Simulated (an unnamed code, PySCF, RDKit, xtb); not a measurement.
# Isomers of GeH3S3F, a sample narrowed down, part 2 of 2

A sample of isomers of GeH3S3F is drawn. Aim: find which of them has the lowest free energy at 298.15 K, then its properties. The sample is small against all isomers, and the most stable one of this formula need not be in it. One structure proposed beforehand is put among the starts (marked given), to see whether the search confirms or beats it.

xtb, the unnamed code and PySCF; isolated molecules.

### Step 11. c250a at CCSD(T)/def2-SVP

The input, input.yaml:

```yaml
crystal:
  periodic: [false, false, false]
  atoms:
    - {symbol: F, position_ang: [-1.278352, -0.564469, 1.464703]}
    - {symbol: Ge, position_ang: [-0.326157, -0.084870, 0.090830]}
    - {symbol: S, position_ang: [1.785616, -0.050007, 0.731326]}
    - {symbol: S, position_ang: [-1.190394, 1.863115, -0.469987]}
    - {symbol: S, position_ang: [-0.527373, -1.534854, -1.550108]}
    - {symbol: H, position_ang: [1.500762, 0.600550, 1.882432]}
    - {symbol: H, position_ang: [-0.136970, 2.160135, -1.263828]}
    - {symbol: H, position_ang: [0.265066, -2.446800, -0.941169]}
basis:
  gaussian: {orbitals: def2-SVP}
correlation: {method: ccsd_t, frozen_orbitals: {H: 0, F: 1, Ge: 9, S: 5}}
```

Started as:

```
$ dft run input.yaml --threads 2 --pin off --max-ram 5220MiB --events-out events.jsonl --progress --plain --runs-dir runs
```

The log of the run, shortened:

```text
Warning: RAYON_NUM_THREADS=2 ignored (pool sized by the plan → 2); use --threads N
Functional definition: HF
  name "HF"
[...]
1078 factors; integrals over basis functions are off by at most 9.9e-4 eV
[...]
mean field -91662.82428253 eV, -3368.5466610892 hartree, gradient 5.9e-6 eV, S^2 0.000000; 0 other end points of the search recorded, 0 dependent functions left out
25 core orbitals not correlated: weight in the atoms' cores, before any rotation towards them, 1.000 or more for the frozen orbitals, at most 0.000 for the correlated occupied ones
reference -91662.82428253 eV, -3368.5466610892 hartree; 21, 21 occupied and 69, 69 virtual orbitals, 1078 factors
second order -21.82280178 eV of doubles, -0.00000000 eV of singles
cycle   1  -22.25055090 eV  change   -4.3e-1 eV  update   1.1e-1
[...]
cycle   8  -22.94029872 eV  change    2.8e-5 eV  update   4.7e-5
perturbative correction -0.63192148 eV, -0.0232226860 hartree
Total energy: -91686.39650273 eV, -3369.4129242036 hartree
```

It took 11 s on 2 threads of Intel Xeon Platinum 8375C at 2.90GHz (Ice Lake), shared host; peak memory 0.52 GiB.

### Step 12. Free energies and the winner

Energies in kcal/mol from c250a; G adds the thermal terms to the CCSD(T)/def2-SVP + MP2/def2-TZVPP - MP2/def2-SVP energy. The columns left of the relaxed level are at the tight-binding geometries.

| label | SMILES | spin | GFN2-xTB | HF/STO-3G | r2SCAN-D4/def2-SVP | PBE0-D4/def2-SVP | HF/def2-SVP | MP2/def2-SVP | CCSD(T)/def2-SVP + MP2/def2-TZVPP - MP2/def2-SVP | G | share at equilibrium | T1 |
| --- | --- | --- | --- | --- | --- | --- | --- | --- | --- | --- | --- | --- |
| c250a | [F][Ge]([SH])([SH])[SH] | singlet | 0.0 | 0.0 | 0.0 | 0.0 | 0.0 | 0.0 | 0.0 | 0.0 | 66.7 % | 0.011 |
| c250b | [F][Ge]([SH])([SH])[SH] | singlet | 0.3 | 1.3 | 2.6 | -0.2 | 0.2 | -0.1 | 0.5 | 0.4 | 33.3 % | 0.011 |
| c230a | [F][Ge@H]([SH])[S]S | singlet | 15.9 | 16.4 | 24.0 | 24.2 | 25.8 | 26.9 | 22.8 | 23.2 | < 0.1 % | 0.011 |

Lowest found: c250a, `[F][Ge]([SH])([SH])[SH]`, a singlet. Bond lengths: F1–Ge2 1.739 Å, Ge2–S3 2.207 Å, Ge2–S4 2.204 Å, Ge2–S5 2.199 Å, S3–H6 1.353 Å, S4–H7 1.352 Å, S5–H8 1.353 Å. Angles: F1–Ge2–S3 107.4°, F1–Ge2–S4 103.3°, F1–Ge2–S5 111.0°, S3–Ge2–S4 115.8°, S3–Ge2–S5 108.3°, S4–Ge2–S5 110.9°, Ge2–S3–H6 93.0°, Ge2–S4–H7 92.2°, Ge2–S5–H8 93.2°.

```xyz
8

F    -1.2784   -0.5645    1.4647
Ge   -0.3262   -0.0849    0.0908
S     1.7856   -0.0500    0.7313
S    -1.1904    1.8631   -0.4700
S    -0.5274   -1.5349   -1.5501
H     1.5008    0.6006    1.8824
H    -0.1370    2.1601   -1.2638
H     0.2651   -2.4468   -0.9412
```

### Step 13. Density, orbitals and dipole (PBE0/def2-TZVPD)

input.yaml, as its differences from that of step 11:

```diff
@@ -12,3 +12,6 @@
 basis:
-  gaussian: {orbitals: def2-SVP}
-correlation: {method: ccsd_t, frozen_orbitals: {H: 0, F: 1, Ge: 9, S: 5}}
+  gaussian:
+    orbitals: def2-TZVPD
+hamiltonian:
+  xc: pbe0
+output: {forces: true, orbitals: {seedname: orbitals}}
```

Started as:

```
$ dft run input.yaml --threads 2 --pin off --max-ram 5220MiB --events-out events.jsonl --progress --plain --runs-dir runs
```

The log of the run, shortened:

```text
Warning: RAYON_NUM_THREADS=2 ignored (pool sized by the plan → 2); use --threads N
[... 2 set-up lines as earlier in the session ...]
[...]
1721 factors; their error is unknown
[...]
mean field -91775.07760416 eV, -3372.6718945710 hartree, gradient 1.7e-5 eV, S^2 0.000000; 0 other end points of the search recorded, 0 dependent functions left out
[...]
reference -91775.07766741 eV, -3372.6718968956 hartree; 46, 46 occupied and 213, 213 virtual orbitals, 1721 factors
Total energy: -91775.07766741 eV, -3372.6718968956 hartree
Atom 0 at    -1.278352    -0.564469     1.464703 Å, force     0.027422     0.041200    -0.090765 eV/Å
Atom 1 at    -0.326157    -0.084870     0.090830 Å, force     0.065384    -0.006922     0.038327 eV/Å
Atom 2 at     1.785616    -0.050007     0.731326 Å, force    -0.063064     0.073361     0.171395 eV/Å
Atom 3 at    -1.190394     1.863115    -0.469987 Å, force     0.117116     0.024335    -0.080800 eV/Å
Atom 4 at    -0.527373    -1.534854    -1.550108 Å, force     0.086674    -0.134554     0.093216 eV/Å
Atom 5 at     1.500762     0.600550     1.882432 Å, force     0.032085    -0.078075    -0.166032 eV/Å
Atom 6 at    -0.136970     2.160135    -1.263828 Å, force    -0.149732    -0.049469     0.117715 eV/Å
Atom 7 at     0.265066    -2.446800    -0.941169 Å, force    -0.115886     0.130124    -0.083056 eV/Å
Dipole moment:     0.336171     0.095229    -0.137484 e Å
```

Wall time 13 s (2 threads of Intel Xeon Platinum 8375C at 2.90GHz (Ice Lake), shared host); peak memory 1.1 GiB.

### Step 14. Electronic excitations (TD-CAM-B3LYP/def2-SVPD)

An in-house driver calls PySCF's response routines at TD-CAM-B3LYP/def2-SVPD; it has no typed input.

The log of the run:

```text
coarse grid: 39080 points
cycle   1  E = -3372.6632679026  dE = -2.519e-01  |g| = 7.793e-01  |ddm| = 3.495e+00
cycle   2  E = -3372.5929088084  dE =  7.036e-02  |g| = 1.096e+00  |ddm| = 2.402e+00
cycle   3  E = -3372.7817679995  dE = -1.889e-01  |g| = 9.987e-02  |ddm| = 1.187e+00
cycle   4  E = -3372.7837248663  dE = -1.957e-03  |g| = 3.649e-02  |ddm| = 1.761e-01
cycle   5  E = -3372.7839681476  dE = -2.433e-04  |g| = 7.664e-03  |ddm| = 4.228e-02
cycle   6  E = -3372.7839860321  dE = -1.788e-05  |g| = 1.716e-03  |ddm| = 1.457e-02
cycle   7  E = -3372.7839871863  dE = -1.154e-06  |g| = 3.571e-04  |ddm| = 3.996e-03
final grid: 76000 points
cycle   8  E = -3372.7839756015  dE = -9.786e-08  |g| = 2.706e-04  |ddm| = 1.982e-03
cycle   9  E = -3372.7839756049  dE = -3.366e-09  |g| = 2.802e-04  |ddm| = 6.688e-04
cycle  10  E = -3372.7839756197  dE = -1.483e-08  |g| = 5.175e-05  |ddm| = 2.961e-04
cycle  11  E = -3372.7839756202  dE = -4.920e-10  |g| = 1.208e-05  |ddm| = 6.678e-05
converged SCF energy = -3372.7839756202

Static polarisability (au): isotropic 93.646, principal 76.373 101.473 103.093

Singlet excitations
state   eV       nm        f      main configurations
  1   5.3169    233.2   0.02468   H->L 0.84
  2   5.5980    221.5   0.00629   H-2->L 0.81
  3   5.6330    220.1   0.03088   H-1->L 0.80
  4   6.3009    196.8   0.02232   H->L+1 0.61, H-2->L+2 0.09
  5   6.4262    192.9   0.01808   H->L+2 0.32, H-2->L+1 0.27, H-1->L+3 0.09
  6   6.4910    191.0   0.03252   H-1->L+1 0.31, H-2->L+3 0.14, H-2->L+1 0.13
  7   6.9817    177.6   0.01125   H->L+4 0.33, H->L+2 0.16, H->L+5 0.10
  8   7.2443    171.1   0.03085   H-3->L 0.19, H-2->L+2 0.16, H-2->L+4 0.15

Triplet excitations (Tamm-Dancoff, eV): 4.8344 5.1305 5.1867
```

The roots found:

| excited state | energy (eV) | strength |
| --- | --- | --- |
| 1 | 5.317 | 0.0247 |
| 2 | 5.598 | 0.0063 |
| 3 | 5.633 | 0.0309 |
| 4 | 6.301 | 0.0223 |
| 5 | 6.426 | 0.0181 |
| 6 | 6.491 | 0.0325 |
| 7 | 6.982 | 0.0112 |
| 8 | 7.244 | 0.0308 |

### Step 15. NMR shieldings (GIAO PBE0/pcSseg-1)

An in-house driver calls PySCF's response routines at GIAO PBE0/pcSseg-1; it has no typed input.

The log of the run:

```text
coarse grid: 39080 points
cycle   1  E = -3372.1547335782  dE = -2.381e-01  |g| = 1.119e+00  |ddm| = 2.900e+00
cycle   2  E = -3371.9417484061  dE =  2.130e-01  |g| = 1.612e+00  |ddm| = 1.768e+00
cycle   3  E = -3372.2895557918  dE = -3.478e-01  |g| = 2.199e-01  |ddm| = 1.201e+00
cycle   4  E = -3372.2968482189  dE = -7.292e-03  |g| = 7.675e-02  |ddm| = 1.843e-01
cycle   5  E = -3372.2975783634  dE = -7.301e-04  |g| = 1.513e-02  |ddm| = 6.382e-02
cycle   6  E = -3372.2976469910  dE = -6.863e-05  |g| = 3.302e-03  |ddm| = 2.378e-02
cycle   7  E = -3372.2976499050  dE = -2.914e-06  |g| = 3.219e-04  |ddm| = 3.866e-03
final grid: 76000 points
cycle   8  E = -3372.2976402488  dE = -5.088e-08  |g| = 3.573e-04  |ddm| = 9.959e-04
cycle   9  E = -3372.2976402345  dE =  1.433e-08  |g| = 4.897e-04  |ddm| = 6.932e-04
cycle  10  E = -3372.2976402745  dE = -3.998e-08  |g| = 7.103e-05  |ddm| = 3.643e-04
cycle  11  E = -3372.2976402754  dE = -9.559e-10  |g| = 7.204e-06  |ddm| = 6.645e-05
converged SCF energy = -3372.2976402754

GIAO shielding tensors (ppm)
atom      isotropic    diamagn.    paramagn.     s11        s22        s33       span
  0 F      280.367     477.386    -197.019    240.504    264.889    335.709     95.205
  1 Ge    1142.271    2757.983   -1615.712   1044.338   1138.434   1244.041    199.703
  2 S      594.955    1057.469    -462.514    434.571    572.319    777.976    343.406
  3 S      616.293    1056.605    -440.312    528.852    561.905    758.121    229.269
  4 S      606.686    1056.689    -450.003    479.502    571.166    769.391    289.889
  5 H       29.289      28.871       0.418     21.784     25.794     40.288     18.504
  6 H       30.074      28.868       1.207     22.316     27.617     40.291     17.975
  7 H       29.370      28.783       0.587     21.239     26.911     39.959     18.720
```

Isotropic shieldings, averaged over atoms that the bond graph makes equivalent (absolute, not shifts):

| atoms | shielding (ppm) |
| --- | --- |
| F1 | 280.4 |
| Ge2 | 1142.3 |
| S3, S4, S5 | 606.0 |
| H6, H7, H8 | 29.58 |

### Step 16. The cation at the same geometry (PBE0/def2-TZVPD)

The input, input.yaml:

```yaml
crystal:
  periodic: [false, false, false]
  atoms:
    - symbol: F
      position_ang: [-1.278352, -0.564469, 1.464703]
    - symbol: Ge
      position_ang: [-0.326157, -0.084870, 0.090830]
    - symbol: S
      position_ang: [1.785616, -0.050007, 0.731326]
    - symbol: S
      position_ang: [-1.190394, 1.863115, -0.469987]
    - symbol: S
      position_ang: [-0.527373, -1.534854, -1.550108]
    - symbol: H
      position_ang: [1.500762, 0.600550, 1.882432]
    - symbol: H
      position_ang: [-0.136970, 2.160135, -1.263828]
    - symbol: H
      position_ang: [0.265066, -2.446800, -0.941169]
basis:
  gaussian: {orbitals: def2-TZVPD}
total_charge: 1
magnetization: {spin_polarized: true, initial_magnetization: 1}
hamiltonian: {xc: {name: PBE0}}
```

Started as:

```
$ dft run input.yaml --threads 2 --pin off --max-ram 5220MiB --events-out events.jsonl --progress --plain --runs-dir runs
```

The log of the run:

```text
Warning: RAYON_NUM_THREADS=2 ignored (pool sized by the plan → 2); use --threads N
[... 2 set-up lines as earlier in the session ...]
  parameter a = 0.25
  parameter kappa = 0.804
  parameter beta = 0.06672455060314922
  exchange = (1 - a)*pbe_x(kappa = kappa, mu = beta*pi^2/3) + a*exact_x
  correlation = pbe_c(beta = beta)
1721 factors; their error is unknown
mean field evaluation 1: about -91758.9252 eV, gradient 4.5e1 eV
mean field evaluation 2: about -91711.7921 eV, gradient 1.2e2 eV
mean field evaluation 4: about -91764.6274 eV, gradient 8.6e0 eV
mean field evaluation 8: about -91765.0207 eV, gradient 4.9e-1 eV
mean field evaluation 16: about -91765.3430 eV, gradient 2.4e-2 eV
mean field evaluation 32: about -91764.8592 eV, gradient 4.5e0 eV
mean field -91765.34300190 eV, -3372.3141545365 hartree, gradient 3.1e-5 eV, S^2 0.760231; 5 other end points of the search recorded, 0 dependent functions left out
reference -91765.34305472 eV, -3372.3141564776 hartree; 46, 45 occupied and 213, 214 virtual orbitals, 1721 factors
Total energy: -91765.34305472 eV, -3372.3141564776 hartree
```

It took 43 s on 2 threads of Intel Xeon Platinum 8375C at 2.90GHz (Ice Lake), shared host; peak memory 1.5 GiB.

Difference from the parent: 9.73 eV.

### Step 17. The anion at the same geometry (PBE0/def2-TZVPD)

The input, input.yaml:

```yaml
crystal:
  periodic: [false, false, false]
  atoms:
    - {symbol: F, position_ang: [-1.278352, -0.564469, 1.464703]}
    - {symbol: Ge, position_ang: [-0.326157, -0.084870, 0.090830]}
    - {symbol: S, position_ang: [1.785616, -0.050007, 0.731326]}
    - {symbol: S, position_ang: [-1.190394, 1.863115, -0.469987]}
    - {symbol: S, position_ang: [-0.527373, -1.534854, -1.550108]}
    - {symbol: H, position_ang: [1.500762, 0.600550, 1.882432]}
    - {symbol: H, position_ang: [-0.136970, 2.160135, -1.263828]}
    - {symbol: H, position_ang: [0.265066, -2.446800, -0.941169]}
basis:
  gaussian: {orbitals: def2-TZVPD}
total_charge: -1
magnetization: {spin_polarized: true, initial_magnetization: 1}
hamiltonian: {xc: {name: PBE0}}
scf: {lower_state_search: "off"}
```

Started as:

```
$ dft run input.yaml --threads 2 --pin off --max-ram 5220MiB --events-out events.jsonl --progress --plain --runs-dir runs
```

The log of the run, shortened:

```text
Warning: RAYON_NUM_THREADS=2 ignored (pool sized by the plan → 2); use --threads N
[... 2 set-up lines as earlier in the session ...]
[...]
1721 factors; their error is unknown
[...]
mean field -91775.09242132 eV, -3372.6724390915 hartree, gradient 9.1e-6 eV, S^2 0.752141; 0 other end points of the search recorded, 0 dependent functions left out
reference -91775.09246219 eV, -3372.6724405934 hartree; 47, 46 occupied and 212, 213 virtual orbitals, 1721 factors
Total energy: -91775.09246219 eV, -3372.6724405934 hartree
Checks for a lower state left out: stability, starts, cluster_reference, orbital_swaps, neighbouring_geometries, increment
```

Run time: 20 s. Hardware: 2 threads of Intel Xeon Platinum 8375C at 2.90GHz (Ice Lake), shared host; peak memory 1.2 GiB.

Parent less the species with the added electron: 0.01 eV.

### Step 18. The triplet at the same geometry (PBE0/def2-TZVPD)

input.yaml, as its differences from that of step 17:

```diff
@@ -12,6 +12,8 @@
 basis:
-  gaussian: {orbitals: def2-TZVPD}
-total_charge: -1
-magnetization: {spin_polarized: true, initial_magnetization: 1}
-hamiltonian: {xc: {name: PBE0}}
-scf: {lower_state_search: "off"}
+  gaussian:
+    orbitals: def2-TZVPD
+hamiltonian:
+  xc: {name: PBE0}
+magnetization:
+  spin_polarized: true
+  initial_magnetization: 2
```

Started as:

```
$ dft run input.yaml --threads 2 --pin off --max-ram 5220MiB --events-out events.jsonl --progress --plain --runs-dir runs
```

The log of the run, shortened:

```text
Warning: RAYON_NUM_THREADS=2 ignored (pool sized by the plan → 2); use --threads N
[... 7 set-up lines as earlier in the session ...]
1721 factors; their error is unknown
mean field evaluation 1: about -91767.0365 eV, gradient 2.9e1 eV
mean field evaluation 2: about -91751.8935 eV, gradient 7.1e1 eV
mean field evaluation 4: about -91769.8328 eV, gradient 4.0e0 eV
mean field evaluation 8: about -91769.9407 eV, gradient 5.0e-1 eV
mean field evaluation 16: about -91770.2682 eV, gradient 2.9e-2 eV
mean field evaluation 32: about -91770.2682 eV, gradient 6.5e-5 eV
mean field -91770.26816871 eV, -3372.4951510782 hartree, gradient 1.1e-5 eV, S^2 2.011173; 7 other end points of the search recorded, 0 dependent functions left out
reference -91770.26823765 eV, -3372.4951536116 hartree; 47, 45 occupied and 212, 214 virtual orbitals, 1721 factors
Total energy: -91770.26823765 eV, -3372.4951536116 hartree
```

Run time: 79 s. Hardware: 2 threads of Intel Xeon Platinum 8375C at 2.90GHz (Ice Lake), shared host; peak memory 1.5 GiB.

It lies 4.81 eV above the singlet.

### Step 19. Results

This closing draws on all 2 parts.

```
                                           quantity                                                                    value
                             lowest structure found                                         [F][Ge]([SH])([SH])[SH], singlet
                                      next finalist               [F][Ge]([SH])([SH])[SH], singlet, 0.4 kcal/mol higher in G
          share at equilibrium, among the finalists                                                                   66.7 %
                                             funnel  19 starts, 18 minima at GFN2-xTB, 8 screening runs, 3 relaxed, 3 ranked
                    dipole moment (PBE0/def2-TZVPD)                                                                   1.80 D
                      HOMO energy (PBE0/def2-TZVPD)                                                                 -7.92 eV
                      LUMO energy (PBE0/def2-TZVPD)                                                                 -1.44 eV
                    HOMO–LUMO gap (PBE0/def2-TZVPD)                                                                  6.47 eV
         lowest excitation (TD-CAM-B3LYP/def2-SVPD)                                                      5.32 eV (f = 0.025)
       strongest of the states computed, same level                                                      6.49 eV (f = 0.033)
lowest triplet excitation, same level, Tamm-Dancoff                                                                  4.83 eV
                         vertical ionisation energy                                                                  9.73 eV
                         vertical electron affinity                                                                  0.01 eV
                      vertical triplet less singlet                                                                 +4.81 eV
```

**Reading.** The lowest structure found is `[F][Ge]([SH])([SH])[SH]`. The next finalist is drawn with the same bonds. At 0.4 kcal/mol the two aren't resolved. GFN2-xTB, HF/STO-3G, r2SCAN-D4/def2-SVP, PBE0-D4/def2-SVP, HF/def2-SVP and MP2/def2-SVP already put its bonding pattern lowest among the structures in one piece. One minimum inside the window was never screened. The structure proposed beforehand is the winner. Lowest found is not proven lowest: the search is finite, and each finalist counts with one conformer. Only 7 drawn patterns were tried, so whole families of isomers are missing, and the result ranks this sample alone.
